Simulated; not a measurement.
# interstitial C in Si: molecular dynamics, part 2 of 3

The plan is to see whether the interstitial stays in its void or moves on. The start is relaxed first. Runs: 140 steps of 1 fs at constant energy, with velocities drawn for 1200 K; 110 steps of 1 fs under a Langevin thermostat at 840 K. The host cell (diamond) has 16 atoms; the extra atom is the last.

DFT PBE, plane waves, PAW, scalar-relativistic, collinear spin.

## Step 4: Run 1

140 steps of 1 fs at constant energy, with velocities drawn for 1200 K, from the relaxed start.

File input.yaml:

```yaml
accuracy: low
crystal:
  lattice:
    - [0.0, 5.43, 5.43]
    - [5.43, 0.0, 5.43]
    - [5.43, 5.43, 0.0]
  atoms:
    - { symbol: Si, position: [0.02225152, 0.02080615, -0.02755309] }
    - { symbol: Si, position: [0.13856098, 0.13792481, 0.11281081] }
    - { symbol: Si, position: [0.02192107, 0.02067149, 0.48681734] }
    - { symbol: Si, position: [0.15329428, 0.15239177, 0.59783513] }
    - { symbol: Si, position: [0.01808546, 0.5113299, -0.01036015] }
    - { symbol: Si, position: [0.13314638, 0.64753872, 0.11168952] }
    - { symbol: Si, position: [-0.00285027, 0.5459291, 0.47950471] }
    - { symbol: Si, position: [0.12740185, 0.64720442, 0.61611105] }
    - { symbol: Si, position: [0.51194551, 0.0150095, -0.0091051] }
    - { symbol: Si, position: [0.64895123, 0.13237974, 0.10985358] }
    - { symbol: Si, position: [0.5473739, -0.00101436, 0.47787268] }
    - { symbol: Si, position: [0.64833797, 0.12684086, 0.61723385] }
    - { symbol: Si, position: [0.49760175, 0.49681592, 0.03198076] }
    - { symbol: Si, position: [0.64512716, 0.64205896, 0.10852402] }
    - { symbol: Si, position: [0.48957004, 0.48880385, 0.47482645] }
    - { symbol: Si, position: [0.55686531, 0.55827155, 0.68744026] }
    - { symbol: C, position: [0.71924895, 0.72026141, 0.51341648] }
magnetization:
  spin_polarized: true
basis:
  ecutwfc: 420.0
kpoints:
  mp_grid: { grid: [2, 2, 2] }
hamiltonian:
  xc: pbe
  pseudopotentials: { kind: paw, paw: { folder: soft_1 } }
scf:
  occupations: { method: fermi_dirac, width: 0.05 }
  lower_state_search: "off"
md:
  timestep: 1
  n_steps: 140
  ensemble: nve
  temperature: 1200.0
  initial_velocities: maxwell_boltzmann
  seed: 576577
```

Run with:

```sh
$ dft run input.yaml --threads 1 --pin off --max-ram 3072MiB --backend cpu --events-out ev --progress --plain --runs-dir out
```

Output, shortened:

```text
Warning: md: disabling space-group detection — thermal motion breaks the input geometry's symmetry, so no spatial operation reduces the k-mesh or symmetrises the density; time reversal is kept, so that k and −k are solved as one point where they differ and the mesh holds both, and exact [...]
Warning: RAYON_NUM_THREADS=1 ignored (pool sized by the plan → 1); use --threads N
[...]
Pseudopotentials: kind: paw
Pseudopotential: Si, paw, valence charge 4, recommended cutoff 420 eV (normal), <dir>
Pseudopotential: C, paw, valence charge 4, recommended cutoff 420 eV (normal), <dir>
Functional definition: PBE
[...]
md step     6: t =     6.00 fs  T =   969.2 K  F+E_penalty+E_count = -10418.54712580 eV  E_kin = 2.004524 eV  conserved = -10416.54260184 eV  (7 SCF iters)
[...]
md step     9: t =     9.00 fs  T =   745.3 K  F+E_penalty+E_count = -10418.08301745 eV  E_kin = 1.541501 eV  conserved = -10416.54151622 eV  (6 SCF iters)
md step    10: t =    10.00 fs  T =   671.5 K  F+E_penalty+E_count = -10417.92991731 eV  E_kin = 1.388759 eV  conserved = -10416.54115812 eV  (6 SCF iters)
md step    11: t =    11.00 fs  T =   602.8 K  F+E_penalty+E_count = -10417.78749426 eV  E_kin = 1.246660 eV  conserved = -10416.54083460 eV  (6 SCF iters)
```

## Step 5: More of the same log: dynamics from the start

Output, continued, shortened:

```text
md step    12: t =    12.00 fs  T =   541.7 K  F+E_penalty+E_count = -10417.66095270 eV  E_kin = 1.120387 eV  conserved = -10416.54056552 eV  (6 SCF iters)
[...]
md step    29: t =    29.00 fs  T =   751.8 K  F+E_penalty+E_count = -10418.09699851 eV  E_kin = 1.554944 eV  conserved = -10416.54205458 eV  (6 SCF iters)
[...]
  atom   4  Si    -0.15104086     0.31338221    -0.91632683
  atom   5  Si     0.97822612    -0.18773378     0.57600168
  atom   6  Si     0.48762624    -0.00717289    -0.08786924
  atom   7  Si    -0.16379086    -1.62837185     0.08726892
  atom   8  Si     0.00557495    -0.29167578    -0.28087807
[...]
--- MD trajectory: 140 steps, t = 0.0 → 140.0 fs ---
  final state: T = 693.7 K   F+E_penalty+E_count = -10417.97666439 eV   E_kin = 1.434628 eV
  conserved energy: peak-to-peak 3.292e-3 eV (1.937e-4 eV/atom) over 140.0 fs
```

Run time: 15 min. Hardware: 1 thread of Arm Neoverse V1, shared host; peak memory 0.63 GiB.

## Step 6: What the atoms did

One step in 6; energies are changes from step 0; msd is the mean square displacement from the start, the centre of mass held:

```tsv
time (fs)	T (K)	potential energy change (meV/atom)	total energy change (meV/atom)	msd C (Å²)	msd Si (Å²)
0.0	1200	0.0	0.00	0.000	0.000
6.0	969	28.1	0.05	0.005	0.003
12.0	542	80.3	0.17	0.013	0.011
18.0	410	96.3	0.17	0.020	0.019
24.0	587	74.6	0.10	0.037	0.023
30.0	778	51.4	0.08	0.060	0.028
36.0	855	42.0	0.07	0.078	0.035
42.0	751	54.7	0.09	0.100	0.045
48.0	537	80.8	0.13	0.130	0.057
54.0	398	97.7	0.15	0.164	0.068
60.0	429	93.9	0.13	0.199	0.077
66.0	527	81.9	0.10	0.240	0.084
72.0	570	76.8	0.11	0.279	0.089
78.0	578	75.8	0.10	0.302	0.095
84.0	543	80.0	0.10	0.314	0.101
90.0	477	88.1	0.14	0.331	0.105
96.0	517	83.2	0.13	0.352	0.108
102.0	601	72.9	0.09	0.370	0.110
108.0	584	75.0	0.11	0.381	0.112
114.0	515	83.5	0.14	0.381	0.114
120.0	521	82.8	0.14	0.373	0.115
126.0	615	71.3	0.12	0.369	0.114
132.0	717	58.9	0.10	0.368	0.113
138.0	724	58.0	0.08	0.362	0.113
140.0	694	61.7	0.09	0.357	0.114
```

time (fs), T (K) and a bar:
```
      0.0       1200 ##############################
      6.0        969 #####################
     12.0        542 ######
     18.0        410 #
     24.0        587 #######
     30.0        778 ##############
     37.0        851 #################
     43.0        718 ############
     49.0        503 ####
     55.0        392 
     61.0        445 ##
     67.0        539 #####
     73.0        572 #######
     79.0        577 #######
     85.0        531 #####
     91.0        474 ###
     97.0        533 #####
    103.0        607 ########
    110.0        560 ######
    116.0        505 ####
    122.0        545 ######
    128.0        653 ##########
    134.0        734 #############
    140.0        694 ###########
```

Pair distribution over the second half of the run:

```tsv
r (Å)	g Si–Si	g Si–C
0.68	0.00	0.00
0.84	0.00	0.00
1.00	0.00	0.00
1.16	0.00	0.00
1.32	0.00	0.00
1.48	0.00	0.00
1.64	0.00	0.14
1.80	0.00	5.82
1.96	0.00	2.63
2.12	0.19	0.12
2.28	3.31	0.00
2.44	3.31	0.00
2.60	0.45	1.05
2.76	0.12	0.30
2.92	0.14	1.01
3.08	0.10	0.21
```

First peaks of g(r) (not always the tallest), and, where a minimum follows, the mean number of second-named atoms round a first-named one up to the next minimum:

```tsv
pair	peak (Å)	height	minimum (Å)	neighbours
Si–Si	2.36	4.2	2.68	3.9
Si–C	1.88	5.8	2.20	0.2
```

## Step 7: Snapshots as a file

Extended XYZ, with forces in eV/Å:

```xyz
17
Lattice="0.000 5.430 5.430 5.430 0.000 5.430 5.430 5.430 0.000" Properties=species:S:1:pos:R:3:forces:R:3 pbc="T T T" time_fs=23.0 T=551 dE=1.3447
Si    0.048   -0.069    0.183    0.789   -0.785    1.269
Si    1.352    1.417    1.480    0.228    0.443   -0.299
Si    2.861    2.759    0.203   -1.426   -0.162   -0.192
Si    4.086    4.075    1.535    0.622    0.307    1.745
Si    2.776    0.184    2.828   -0.516   -1.097    1.026
Si    4.234    1.188    4.343   -2.197    2.079   -0.626
Si    5.580    2.551    3.116   -0.298    1.083   -0.943
Si    6.847    4.086    4.287    1.338   -0.075   -0.964
Si   -0.005    2.823    2.801    0.283   -2.439    1.215
Si    1.272    4.174    4.068    1.109    0.058    0.724
Si    2.584    5.626    2.873    0.603    0.486    0.065
Si    4.113    6.785    4.362    0.198   -0.040   -1.716
Si    2.731    2.876    5.402    1.204   -0.091   -0.402
Si    4.049    4.058    7.083   -2.212    0.273   -0.939
Si    5.190    5.046    5.429   -0.108    0.853   -0.347
Si    6.607    6.775    5.965   -0.258   -0.270    0.789
C     6.747    6.860    7.756    0.643   -0.623   -0.404
17
Lattice="0.000 5.430 5.430 5.430 0.000 5.430 5.430 5.430 0.000" Properties=species:S:1:pos:R:3:forces:R:3 pbc="T T T" time_fs=47.0 T=572 dE=1.3010
Si    0.234   -0.197    0.306   -1.039    1.178   -0.876
Si    1.378    1.510    1.425   -0.122   -1.110    0.759
Si    2.798    2.740    0.154    1.595    0.356    0.221
Si    4.181    4.093    1.675   -0.357   -0.566   -0.203
Si    2.722    0.176    2.927   -0.469    0.801   -0.681
Si    4.060    1.353    4.380    2.113   -1.075    0.226
Si    5.573    2.657    3.115    0.746   -0.443   -0.808
Si    7.011    4.128    4.223   -1.492   -0.257    0.439
Si   -0.017    2.587    2.919   -0.064    2.004   -1.055
Si    1.395    4.215    3.997   -0.147   -0.623    0.182
Si    2.701    5.734    2.800   -0.137   -0.456    0.032
Si    4.196    6.697    4.264   -0.989    0.079    0.858
Si    2.750    2.862    5.337   -1.280    0.229    0.131
Si    3.721    4.023    7.046    1.515   -1.131    0.819
Si    5.136    4.972    5.480    0.284   -0.279   -0.604
Si    6.425    6.771    5.954    0.596    0.387   -0.249
C     6.889    6.941    7.651   -0.753    0.906    0.808
17
Lattice="0.000 5.430 5.430 5.430 0.000 5.430 5.430 5.430 0.000" Properties=species:S:1:pos:R:3:forces:R:3 pbc="T T T" time_fs=70.0 T=563 dE=1.3197
Si    0.238   -0.145    0.288   -0.918    0.065   -0.785
Si    1.401    1.462    1.466   -0.155    0.710   -0.474
Si    2.937    2.769    0.154   -0.177   -0.022    0.652
Si    4.218    4.044    1.776   -0.293    0.608   -1.758
Si    2.614    0.256    2.943    1.633   -0.732    0.325
Si    4.183    1.375    4.447    0.505   -0.487   -0.671
Si    5.647    2.717    3.016   -0.532   -0.758    1.057
Si    6.966    4.128    4.225   -0.146    0.073    0.753
Si   -0.056    2.631    2.885    0.113    0.795   -0.353
Si    1.489    4.188    3.959   -1.429    0.935   -0.498
Si    2.754    5.793    2.723   -1.336   -0.227    0.004
Si    4.149    6.646    4.277    0.461    0.771    0.733
Si    2.622    2.849    5.297    0.742   -1.066    0.646
Si    3.614    3.824    7.136    0.936    0.790    0.156
Si    5.130    4.879    5.437   -0.304    0.145    0.720
Si    6.342    6.822    5.964    0.043   -0.236    0.217
C     6.923    7.136    7.670    0.856   -1.363   -0.722
17
Lattice="0.000 5.430 5.430 5.430 0.000 5.430 5.430 5.430 0.000" Properties=species:S:1:pos:R:3:forces:R:3 pbc="T T T" time_fs=93.0 T=480 dE=1.4907
Si    0.124   -0.082    0.164    1.281   -0.594    0.824
Si    1.402    1.487    1.461    0.365   -0.064    0.013
Si    3.043    2.798    0.242   -2.017   -0.407   -0.415
Si    4.224    4.085    1.632    0.631    0.561    0.685
Si    2.739    0.241    2.984   -0.099   -0.916    0.112
Si    4.382    1.321    4.379   -2.435    1.115   -0.920
Si    5.691    2.638    3.028    0.663    0.297   -0.709
Si    6.893    4.123    4.345    1.076    0.134   -0.159
Si   -0.041    2.805    2.790    0.522   -1.632    0.898
Si    1.383    4.266    3.887    0.138   -0.283    1.122
Si    2.660    5.773    2.683    1.633   -1.050    1.258
Si    4.149    6.692    4.396    0.528    0.141   -1.273
Si    2.577    2.723    5.337    1.066    0.308   -0.494
Si    3.644    3.753    7.231   -0.971    1.262   -1.437
Si    5.065    4.815    5.506   -0.527    0.614    0.692
Si    6.257    6.823    5.975   -0.545   -0.781   -0.534
C     7.059    7.078    7.563   -1.309    1.296    0.338
17
Lattice="0.000 5.430 5.430 5.430 0.000 5.430 5.430 5.430 0.000" Properties=species:S:1:pos:R:3:forces:R:3 pbc="T T T" time_fs=117.0 T=504 dE=1.4412
Si    0.166   -0.042    0.132   -0.320    1.571    0.301
Si    1.445    1.495    1.459   -0.102   -1.384    1.083
Si    2.872    2.778    0.283    1.288    0.306   -0.355
Si    4.298    4.191    1.565   -0.471   -0.967    0.840
Si    2.843    0.070    3.045   -1.960    0.575   -0.723
Si    4.255    1.405    4.199    0.988   -0.267    0.603
Si    5.790    2.654    2.974   -0.292    1.461   -0.088
Si    6.950    4.150    4.459   -1.230    0.169   -0.249
Si    0.010    2.747    2.816   -0.847   -0.029   -0.287
Si    1.291    4.298    3.970    1.357   -1.305    0.116
Si    2.734    5.687    2.794    0.001    0.846   -0.269
Si    4.230    6.788    4.329   -0.652    0.042   -0.055
Si    2.678    2.624    5.323   -1.532    0.850    0.091
Si    3.577    3.842    7.123    0.534   -1.609    0.319
Si    4.936    4.850    5.665    0.903    0.188   -1.668
Si    6.125    6.712    5.926    1.640    0.680    0.636
C     7.041    7.103    7.513    0.698   -1.127   -0.294
17
Lattice="0.000 5.430 5.430 5.430 0.000 5.430 5.430 5.430 0.000" Properties=species:S:1:pos:R:3:forces:R:3 pbc="T T T" time_fs=140.0 T=694 dE=1.0486
Si    0.170    0.183    0.142   -0.829   -1.253   -0.501
Si    1.495    1.321    1.613   -0.324    1.339   -0.721
Si    2.852    2.784    0.276    0.671    0.010    0.720
Si    4.321    4.176    1.627   -0.151    0.313   -0.916
Si    2.661   -0.016    2.995    0.978   -0.188    0.576
Si    4.223    1.455    4.103    0.488   -0.007   -0.088
Si    5.880    2.852    2.870   -0.164   -1.628    0.087
Si    6.840    4.199    4.526    0.006   -0.292   -0.281
Si   -0.039    2.674    2.799    0.711    0.904   -0.316
Si    1.395    4.148    4.103   -0.689    1.282   -0.684
Si    2.834    5.690    2.883   -0.699   -0.750   -0.163
Si    4.210    6.872    4.265   -0.517   -0.466    1.353
Si    2.572    2.651    5.301    0.470   -0.697   -0.053
Si    3.589    3.724    7.052    0.570    0.024    0.636
Si    4.925    4.922    5.572   -0.499    0.163   -0.681
Si    6.233    6.690    5.949    0.393    0.097   -0.042
C     7.133    6.931    7.482   -0.414    1.148    1.073
```

On run 1: The temperature starts at 1200 K and averages 579 K in the second half, where it ranges from 474 to 738 K. About half is expected from a start at a minimum: kinetic energy passes into potential energy until both shares match. The total energy strays from its start by at most 0.19 meV/atom, 0.3 % of the mean kinetic energy, which is good for a step of 1 fs. No atom gets farther than 0.66 Å from its start, with the drift of the whole removed, against a typical distance of 2.3 Å between sites at the start. The interstitial C17 strays up to 0.63 Å from where this run began and ends 0.61 Å from it (the host's drift taken out), so it has kept its site.

## Step 8: Run 2

110 steps of 1 fs under a Langevin thermostat at 840 K, starting from the last frame of an earlier run, with new velocities.

File input.yaml:

```yaml
accuracy: low
crystal:
  lattice:
    - [0.0, 5.43, 5.43]
    - [5.43, 0.0, 5.43]
    - [5.43, 5.43, 0.0]
  atoms:
    - { symbol: Si, position: [0.01423044, 0.01196573, 0.01941118] }
    - { symbol: Si, position: [0.13245352, 0.16461495, 0.11073598] }
    - { symbol: Si, position: [0.01916189, 0.03167042, 0.49346261] }
    - { symbol: Si, position: [0.13636602, 0.16318938, 0.63261223] }
    - { symbol: Si, position: [0.02931469, 0.52226826, -0.03219291] }
    - { symbol: Si, position: [0.12286684, 0.63265457, 0.14514667] }
    - { symbol: Si, position: [-0.01462296, 0.54310066, 0.53978746] }
    - { symbol: Si, position: [0.17354961, 0.65987323, 0.59973241] }
    - { symbol: Si, position: [0.50748511, 0.00791248, -0.01501298] }
    - { symbol: Si, position: [0.631366, 0.12427425, 0.13254055] }
    - { symbol: Si, position: [0.52853909, 0.00245736, 0.51938608] }
    - { symbol: Si, position: [0.63783077, 0.1476021, 0.62768657] }
    - { symbol: Si, position: [0.49532871, 0.4809588, -0.00721531] }
    - { symbol: Si, position: [0.66185517, 0.63692144, 0.02395585] }
    - { symbol: Si, position: [0.51286223, 0.51326599, 0.39365938] }
    - { symbol: Si, position: [0.58993577, 0.50566549, 0.64217293] }
    - { symbol: C, position: [0.6702884, 0.70755817, 0.6060428], spin: 1.0 }
magnetization:
  spin_polarized: true
basis:
  ecutwfc: 420.0
kpoints:
  mp_grid: { grid: [2, 2, 2] }
hamiltonian:
  xc: pbe
  pseudopotentials: { kind: paw, paw: { folder: soft_1 } }
scf:
  occupations: { method: fermi_dirac, width: 0.05 }
  lower_state_search: "off"
md:
  timestep: 1
  n_steps: 110
  ensemble: nvt_langevin
  temperature: 840.0
  initial_velocities: maxwell_boltzmann
  seed: 621442
  friction: 0.02
```

Run with:

```sh
$ dft run input.yaml --threads 1 --pin off --max-ram 3072MiB --backend cpu --events-out ev --progress --plain --runs-dir out
```

Output, shortened:

```text
Warning: md: disabling space-group detection — thermal motion breaks the input geometry's symmetry, so no spatial operation reduces the k-mesh or symmetrises the density; time reversal is kept, so that k and −k are solved as one point where they differ and the mesh holds both, and exact [...]
Warning: RAYON_NUM_THREADS=1 ignored (pool sized by the plan → 1); use --threads N
[...]
[... 4 set-up lines as earlier in the session ...]
[...]
Crystal: 17 atoms, lattice volume = 320.206 Å³
[...]
spin-set hold released at iteration 8 (site moments contracting): the magnetisation degrees of freedom join the quasi-Newton model from the next iteration; the mixer history was flushed
[...]
SCF iter  16: F=-10417.976665 eV  HF=-10417.976665 eV  |F-HF|=4.00e-11  |Δ(HF+E_count)|=  6.15e-10  Δρ=8.77e-8 (↑7.89e-8 ↓8.77e-8)  dr2=1.80e-11  dr2_m=1.82e-11  M=0.000 μB ∫|m|=0.000 μB  ethr=1.25e-12  ⟨swp⟩=1.0  Hψ=2158  notcnv=0
WARN: the starting moments were not kept: the SCF closed with an absolute magnetisation of 1.5e-5 μB, where they sum to 1 μB in size (1 site). That is at most 0.1 of that sum. Measured as dr2_m measures the in/out step, that magnetisation stands 7.7e-12 eV from none, at or under the [...]
md step     0: t =     0.00 fs  T =   790.6 K  F+E_penalty+E_count = -10417.97666450 eV  E_kin = 1.737254 eV  (16 SCF iters)
[...]
```

## Step 9: The output, continued: dynamics from the last frame of the run before

Output, continued, shortened:

```text
Starting moments: Σ|m| = 1 μB on 1 of 17 sites; this step starts from the density that it was given
[...]
SCF iter   1: F=—  HF=-10417.964605 eV  |F-HF|=—  |Δ(HF+E_count)|=         —  Δρ=4.26e-4 (↑4.18e-4 ↓4.26e-4)  dr2=3.44e-3  dr2_m=3.53e-6  M=0.000 μB ∫|m|=0.001 μB  β_m=0.30  ethr=3.90e-6  ⟨swp⟩=4.2  Hψ=4116  notcnv=0  defer=1
[...]
  atom   3  Si    -0.96397793     0.87506323     0.33989677
  atom   4  Si    -0.34431700     1.10308751     0.46722698
  atom   5  Si    -0.42651113     0.58649513    -0.66257962
  atom   6  Si    -0.44412197     2.42496135    -0.78667396
  atom   7  Si    -0.69566001    -0.70067355     0.69333166
  atom   8  Si    -0.45234749    -0.99113957     0.29715950
[...]
--- MD trajectory: 110 steps, t = 0.0 → 110.0 fs ---
  final state: T = 761.8 K   F+E_penalty+E_count = -10417.02561252 eV   E_kin = 1.674044 eV
```

Wall time 31 min (1 thread of Arm Neoverse V1, shared host); peak memory 0.71 GiB.

## Step 10: The trajectory

One step in 8; energies are changes from step 0; msd is the mean square displacement from the start, the centre of mass held:

```tsv
time (fs)	T (K)	potential energy change (meV/atom)	msd C (Å²)	msd Si (Å²)
0.0	791	0.0	0.000	0.000
8.0	602	14.7	0.002	0.004
16.0	481	24.9	0.014	0.011
24.0	433	21.0	0.032	0.017
32.0	728	10.8	0.027	0.022
40.0	598	21.6	0.040	0.030
48.0	735	28.3	0.069	0.036
56.0	698	32.3	0.121	0.039
64.0	792	31.0	0.200	0.039
72.0	811	31.2	0.235	0.037
80.0	881	26.2	0.189	0.037
88.0	797	30.0	0.115	0.042
96.0	695	39.7	0.085	0.046
104.0	825	50.4	0.074	0.050
110.0	762	55.9	0.068	0.054
```

time (fs), T (K) and a bar:
```
      0.0        791 ######################
      5.0        746 ###################
     10.0        562 ########
     14.0        460 ##
     19.0        469 ##
     24.0        433 
     29.0        645 #############
     33.0        791 ######################
     38.0        652 #############
     43.0        628 ############
     48.0        735 ##################
     53.0        686 ###############
     57.0        697 ################
     62.0        733 ##################
     67.0        760 ####################
     72.0        811 #######################
     77.0        930 ##############################
     81.0        915 #############################
     86.0        872 ##########################
     91.0        761 ####################
     96.0        695 ################
    100.0        823 ########################
    105.0        839 #########################
    110.0        762 ####################
```

Pair distribution over the second half of the run:

```tsv
r (Å)	g Si–Si	g Si–C
0.68	0.00	0.00
0.84	0.00	0.00
1.00	0.00	0.00
1.16	0.00	0.00
1.32	0.00	0.00
1.48	0.00	0.00
1.64	0.00	1.03
1.80	0.00	6.37
1.96	0.00	1.68
2.12	0.30	0.00
2.28	3.35	0.00
2.44	3.11	0.00
2.60	0.35	0.00
2.76	0.21	0.00
2.92	0.15	0.68
3.08	0.16	1.33
```

First peaks of g(r) (not always the tallest), and, where a minimum follows, the mean number of second-named atoms round a first-named one up to the next minimum:

```tsv
pair	peak (Å)	height	minimum (Å)	neighbours
Si–Si	2.36	4.3	2.84	3.9
Si–C	1.80	6.4	2.12	0.2
```

(Continued in part 3 of 3.)
